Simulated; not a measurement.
# PbSe (rocksalt type): from bands to localised orbitals, part 3 of 4

Where do the localised orbitals of PbSe (rocksalt type) sit, how far are they spread, and how do the settings change that? Plan: PBE, anion s p, 6×6×6; PBE, anion s p, 4×4×4; PBE, anion p, 6×6×6; PBE, all s p, disentangled, 6×6×6; PBE, cation s and anion p, disentangled, 6×6×6; r2SCAN, anion s p, 6×6×6; r2SCAN, cation s and anion p, disentangled, 6×6×6; r2SCAN, all s p, disentangled, 6×6×6; HSE06, anion s p, 6×6×6; HSE06, all s p, disentangled, 6×6×6 (level, trial orbitals, Wannier mesh).

Plane waves, PAW; no spin-orbit coupling unless a run is so named. Earlier steps stand in the parts before.

## Step 7: r2SCAN, anion s p, 6×6×6

File input.yaml:

```yaml
crystal:
  lattice:
    - [0.0, 3.0887022202, 3.0887022202]
    - [3.0887022202, 0.0, 3.0887022202]
    - [3.0887022202, 3.0887022202, 0.0]
  atoms:
    - { symbol: Pb, position: [0.0, 0.0, 0.0] }
    - { symbol: Se, position: [0.5, 0.5, 0.5] }
kpoints:
  mp_grid: { grid: [6, 6, 6] }
  band_path:
    path:
      - [[0.0, 0.0, 0.0], [0.5, 9.073243123911e-35, 0.5], [0.625, 0.25, 0.625]]
      - [[0.375, 0.375, 0.75], [0.0, 0.0, 0.0], [0.5, 0.5, 0.5], [0.5, 0.25, 0.75], [0.5, 9.073243123911e-35, 0.5]]
    npoints: 10
hamiltonian:
  xc: r2scan
scf:
  occupations: { method: fixed }
  n_extra_bands: 6
output:
  forces: false
  stress: false
  eigenvalues: true
  wannier:
    kmesh: [6, 6, 6]
    projections: [{ species: Se, l: s, shell: 4 }, { species: Se, l: p, shell: 4 }]
    minimise: true
    write_hr: true
    conv_tol: 1.0e-08
    max_iter: 3000
  write_density: true
  write_potential: true
  elf: true
  volumetric_format: npy
```

On the command line:

```
dft run input.yaml --threads 4 --pin off --max-ram 3686MiB --backend cpu --events-out ev --progress --plain --runs-dir out
```

The log of the run (excerpt; [...] marks lines left out):

```text
Warning: RAYON_NUM_THREADS=4 ignored (pool sized by the plan → 4); use --threads N
scf.n_extra_bands = 6 over 15 filled bands (N_el = 30.0): the run solves 21 bands
[...]
Pseudopotentials: kind: paw
Pseudopotential: Pb, paw, valence charge 14, recommended cutoff 500 eV (meta_gga), Pb.paw
Pseudopotential: Se, paw, valence charge 16, recommended cutoff 500 eV (meta_gga), Se.paw
Functional definition: r2SCAN
[...]
Crystal: 2 atoms, lattice volume = 58.933 Å³
[...]
SCF converged after 6 iterations
Free energy (F): -17400.334959 eV
[...]
E sigma→0 (E₀):  -17400.334959 eV
Fermi energy:    8.418030 eV
[...]
--- Band table (eV; the first three rows and the last of 16) ---
[... band rows left out ...]
[...]
Wannier search: line search 1 of at most 3000: gauge-dependent spread (as the search counts it) 1.7598091 Å², largest recent change 1.4e-1 Å² and fall left 2.4e-4 Å² against conv_tol 1.0e-8 Å², 0 stops escaped
```

Run time: 3.1 s. Hardware: 4 threads of Arm Neoverse V1, shared host; peak memory 0.49 GiB.

wannier.win names the bands that the functions span: 11, 13-15 (counted from 1; 15 are filled).

The head of wannier.spreads.toml:

```toml
omega_i_ang2 = 13.849325631364195
omega_d_ang2 = 0.044459912888807025
omega_od_ang2 = 1.1924522617963467
omega_total_ang2 = 15.086237806049349
least_projectability = 0.3991052292705286
b_vectors_match_mmn = true
n_iter = 45
converged = true
rejected_fitted_steps = 0
```

The functions (centres in Å, on-site energies from the top of the filled bands):

| n | x | y | z | spread (Å²) | on-site (eV) | nearest atoms | distance (Å) |
| --- | --- | --- | --- | --- | --- | --- | --- |
| 1 | 2.802 | 2.803 | 2.803 | 3.540 | -5.751 | Se2 | 0.50 |
| 2 | 3.016 | 3.016 | 3.522 | 3.849 | -4.714 | Se2 | 0.45 |
| 3 | 3.522 | 3.016 | 3.016 | 3.848 | -4.715 | Se2 | 0.45 |
| 4 | 3.016 | 3.522 | 3.016 | 3.849 | -4.714 | Se2 | 0.45 |

Along the path each interpolated band stays within 0.00, 0.06, 0.07, 0.09 eV of the nearest computed level, from the lowest band up.

## Step 8: r2SCAN, cation s and anion p, disentangled, 6×6×6

input.yaml: that of step 7 with these lines changed.

```diff
@@ -26,3 +26,3 @@
     kmesh: [6, 6, 6]
-    projections: [{ species: Se, l: s, shell: 4 }, { species: Se, l: p, shell: 4 }]
+    projections: [{ species: Pb, l: s, shell: 6 }, { species: Se, l: p, shell: 4 }]
     minimise: true
@@ -31,2 +31,3 @@
     max_iter: 3000
+    disentanglement: { window: [-1.58, 21.08], frozen_window: [1.42, 9.88] }
   write_density: true
```

On the command line:

```
dft run input.yaml --threads 4 --pin off --max-ram 3686MiB --backend cpu --events-out ev --progress --plain --runs-dir out
```

The log of the run (excerpt; [...] marks lines left out):

```text
Warning: RAYON_NUM_THREADS=4 ignored (pool sized by the plan → 4); use --threads N
scf.n_extra_bands = 6 over 15 filled bands (N_el = 30.0): the run solves 21 bands
[...]
Pseudopotentials: kind: paw
Pseudopotential: Pb, paw, valence charge 14, recommended cutoff 500 eV (meta_gga), Pb.paw
Pseudopotential: Se, paw, valence charge 16, recommended cutoff 500 eV (meta_gga), Se.paw
Functional definition: r2SCAN
[...]
Crystal: 2 atoms, lattice volume = 58.933 Å³
[...]
SCF converged after 6 iterations
Free energy (F): -17400.334959 eV
[...]
E sigma→0 (E₀):  -17400.334959 eV
Fermi energy:    8.418030 eV
[...]
--- Band table (eV; the first three rows and the last of 16) ---
[... band rows left out ...]
[...]
Wannier search: line search 1 of at most 3000: gauge-dependent spread (as the search counts it) 2.4572483 Å², largest recent change 1.9e0 Å² and fall left 4.8e-2 Å² against conv_tol 1.0e-8 Å², 0 stops escaped
```

Run time: 6.9 s. Hardware: 4 threads of Arm Neoverse V1, shared host; peak memory 0.57 GiB.

The windows are typed on the program's own energy scale, on which the last band filled by count tops at 8.42 eV.

The head of wannier.spreads.toml:

```toml
omega_i_ang2 = 18.89882583062534
omega_d_ang2 = 0.6004941652538576
omega_od_ang2 = 1.7191254242976128
omega_total_ang2 = 21.218445420176813
least_projectability = -3.493619154685884e-17
b_vectors_match_mmn = true
n_iter = 38
converged = true
rejected_fitted_steps = 0
dis_converged = true
dis_n_iter = 63
dis_n_moved = 1
dis_level_miss = 0.015468906449866978
```

The functions (centres in Å, on-site energies from the top of the filled bands):

| n | x | y | z | spread (Å²) | on-site (eV) | nearest atoms | distance (Å) |
| --- | --- | --- | --- | --- | --- | --- | --- |
| 1 | -1.545 | -1.544 | -1.544 | 8.120 | 1.125 | 8 atoms | 2.67 |
| 2 | 3.109 | 3.129 | 3.068 | 4.366 | -1.994 | Se2 | 0.05 |
| 3 | 3.048 | 3.068 | 3.068 | 4.366 | -1.994 | Se2 | 0.05 |
| 4 | 3.109 | 3.068 | 3.129 | 4.366 | -1.994 | Se2 | 0.05 |

Along the path each interpolated band stays within 2.34, 0.12, 0.37, 2.36 eV of the nearest computed level, from the lowest band up; bands outside the frozen window needn't match, and between the mesh's points a coarse mesh lets the others stray too.

Misses of an eV or more mean that the model does not follow those bands.

The least projectability is 0.00: some state is hardly reached by the trial orbitals.

## Step 9: r2SCAN, all s p, disentangled, 6×6×6

input.yaml: that of step 8 with these lines changed.

```diff
@@ -19,3 +19,3 @@
   occupations: { method: fixed }
-  n_extra_bands: 6
+  n_extra_bands: 8
 output:
@@ -26,3 +26,7 @@
     kmesh: [6, 6, 6]
-    projections: [{ species: Pb, l: s, shell: 6 }, { species: Se, l: p, shell: 4 }]
+    projections:
+      - { species: Se, l: s, shell: 4 }
+      - { species: Se, l: p, shell: 4 }
+      - { species: Pb, l: s, shell: 6 }
+      - { species: Pb, l: p, shell: 6 }
     minimise: true
@@ -31,3 +35,3 @@
     max_iter: 3000
-    disentanglement: { window: [-1.58, 21.08], frozen_window: [1.42, 9.88] }
+    disentanglement: { window: [-17.58, 25.08], frozen_window: [0.42, 10.58] }
   write_density: true
```

On the command line:

```
dft run input.yaml --threads 4 --pin off --max-ram 3686MiB --backend cpu --events-out ev --progress --plain --runs-dir out
```

The log of the run (excerpt; [...] marks lines left out):

```text
Warning: RAYON_NUM_THREADS=4 ignored (pool sized by the plan → 4); use --threads N
scf.n_extra_bands = 8 over 15 filled bands (N_el = 30.0): the run solves 23 bands
[...]
Pseudopotentials: kind: paw
Pseudopotential: Pb, paw, valence charge 14, recommended cutoff 500 eV (meta_gga), Pb.paw
Pseudopotential: Se, paw, valence charge 16, recommended cutoff 500 eV (meta_gga), Se.paw
Functional definition: r2SCAN
[...]
Crystal: 2 atoms, lattice volume = 58.933 Å³
[...]
SCF converged after 6 iterations
Free energy (F): -17400.334959 eV
[...]
E sigma→0 (E₀):  -17400.334959 eV
Fermi energy:    8.418031 eV
[...]
--- Band table (eV; the first three rows and the last of 16) ---
[... band rows left out ...]
[...]
Wannier search: line search 1 of at most 3000: gauge-dependent spread (as the search counts it) 5.0919489 Å², largest recent change 1.2e0 Å² and fall left 2.5e-3 Å² against conv_tol 1.0e-8 Å², 0 stops escaped
```

Run time: 8.4 s. Hardware: 4 threads of Arm Neoverse V1, shared host; peak memory 0.63 GiB.

The windows are typed on the program's own energy scale, on which the last band filled by count tops at 8.42 eV.

The head of wannier.spreads.toml:

```toml
omega_i_ang2 = 11.247012596530169
omega_d_ang2 = 0.00042928471181660245
omega_od_ang2 = 2.6184779916094674
omega_total_ang2 = 13.865919872851453
least_projectability = 0.9539492974672275
b_vectors_match_mmn = true
n_iter = 48
converged = true
rejected_fitted_steps = 2
dis_converged = true
dis_n_iter = 90
dis_n_moved = 0
dis_level_miss = 0.009878544159121826
```

The functions (centres in Å, on-site energies from the top of the filled bands):

| n | x | y | z | spread (Å²) | on-site (eV) | nearest atoms | distance (Å) |
| --- | --- | --- | --- | --- | --- | --- | --- |
| 1 | 2.792 | 3.386 | 3.386 | 1.345 | -3.769 | Se2 | 0.51 |
| 2 | 3.386 | 3.386 | 2.792 | 1.345 | -3.769 | Se2 | 0.51 |
| 3 | 3.386 | 2.792 | 3.386 | 1.345 | -3.769 | Se2 | 0.51 |
| 4 | 2.792 | 2.792 | 2.792 | 1.345 | -3.769 | Se2 | 0.51 |
| 5 | 0.363 | 0.363 | -0.362 | 2.122 | -0.316 | Pb1 | 0.63 |
| 6 | -0.363 | -0.362 | -0.363 | 2.122 | -0.316 | Pb1 | 0.63 |
| 7 | -0.363 | 0.363 | 0.363 | 2.122 | -0.316 | Pb1 | 0.63 |
| 8 | 0.363 | -0.363 | 0.363 | 2.122 | -0.316 | Pb1 | 0.63 |

Along the path each interpolated band stays within 0.18, 0.01, 0.01, 0.01, 0.01, 0.21, 0.70, 0.72 eV of the nearest computed level, from the lowest band up; bands outside the frozen window needn't match, and between the mesh's points a coarse mesh lets the others stray too.

## Step 10: HSE06, anion s p, 6×6×6

File input.yaml:

```yaml
crystal:
  lattice:
    - [0.0, 3.0887022202, 3.0887022202]
    - [3.0887022202, 0.0, 3.0887022202]
    - [3.0887022202, 3.0887022202, 0.0]
  atoms:
    - { symbol: Pb, position: [0.0, 0.0, 0.0] }
    - { symbol: Se, position: [0.5, 0.5, 0.5] }
kpoints:
  mp_grid: { grid: [6, 6, 6] }
  band_path:
    path:
      - [0.0, 0.0, 0.0]
      - [0.5, 0.0, 0.5]
      - [0.625, 0.25, 0.625]
      - [0.375, 0.375, 0.75]
      - [0.5, 0.5, 0.5]
      - [0.5, 0.25, 0.75]
      - [0.0, 0.0, 0.5]
    npoints: 1
hamiltonian:
  xc: hse06
scf:
  occupations: { method: fixed }
  n_extra_bands: 6
output:
  forces: false
  stress: false
  eigenvalues: true
  wannier:
    kmesh: [6, 6, 6]
    projections: [{ species: Se, l: s, shell: 4 }, { species: Se, l: p, shell: 4 }]
    minimise: true
    write_hr: true
    conv_tol: 1.0e-08
    max_iter: 3000
```

On the command line:

```
dft run input.yaml --threads 4 --pin off --max-ram 3686MiB --backend cpu --events-out ev --progress --plain --runs-dir out
```

The log of the run (excerpt; [...] marks lines left out):

```text
Warning: RAYON_NUM_THREADS=4 ignored (pool sized by the plan → 4); use --threads N
scf.n_extra_bands = 6 over 15 filled bands (N_el = 30.0): the run solves 21 bands
[...]
Pseudopotentials: kind: paw
Pseudopotential: Pb, paw, valence charge 14, recommended cutoff 420 eV (normal), Pb.paw
Pseudopotential: Se, paw, valence charge 16, recommended cutoff 420 eV (normal), Se.paw
Functional definition: HSE06
[...]
Free energy (F): -17381.745532 eV
Frozen-core exchange: fock
[...]
E sigma→0 (E₀):  -17381.745532 eV
Fermi energy:    8.293624 eV
[...]
--- Band table (eV; the first three rows and the last of 16) ---
[... band rows left out ...]
[...]
Wannier search: line search 1 of at most 3000: gauge-dependent spread (as the search counts it) 1.7654527 Å², largest recent change 1.5e-1 Å² and fall left 2.6e-4 Å² against conv_tol 1.0e-8 Å², 0 stops escaped
```

Wall time 1.9 min (4 threads of Arm Neoverse V1, shared host); peak memory 2.1 GiB.

wannier.win names the bands that the functions span: 11, 13-15 (counted from 1; 15 are filled).

The head of wannier.spreads.toml:

```toml
omega_i_ang2 = 13.86581623518498
omega_d_ang2 = 0.04681016999091048
omega_od_ang2 = 1.1886417217590093
omega_total_ang2 = 15.1012681269349
least_projectability = 0.38945947774961776
b_vectors_match_mmn = true
n_iter = 46
converged = true
rejected_fitted_steps = 0
```

The functions (centres in Å, on-site energies from the top of the filled bands):

| n | x | y | z | spread (Å²) | on-site (eV) | nearest atoms | distance (Å) |
| --- | --- | --- | --- | --- | --- | --- | --- |
| 1 | 2.805 | 2.805 | 2.805 | 3.568 | -6.060 | Se2 | 0.49 |
| 2 | 3.014 | 3.014 | 3.522 | 3.845 | -5.079 | Se2 | 0.45 |
| 3 | 3.522 | 3.014 | 3.014 | 3.844 | -5.079 | Se2 | 0.45 |
| 4 | 3.014 | 3.522 | 3.014 | 3.845 | -5.079 | Se2 | 0.45 |

[end of part 3 of 4]
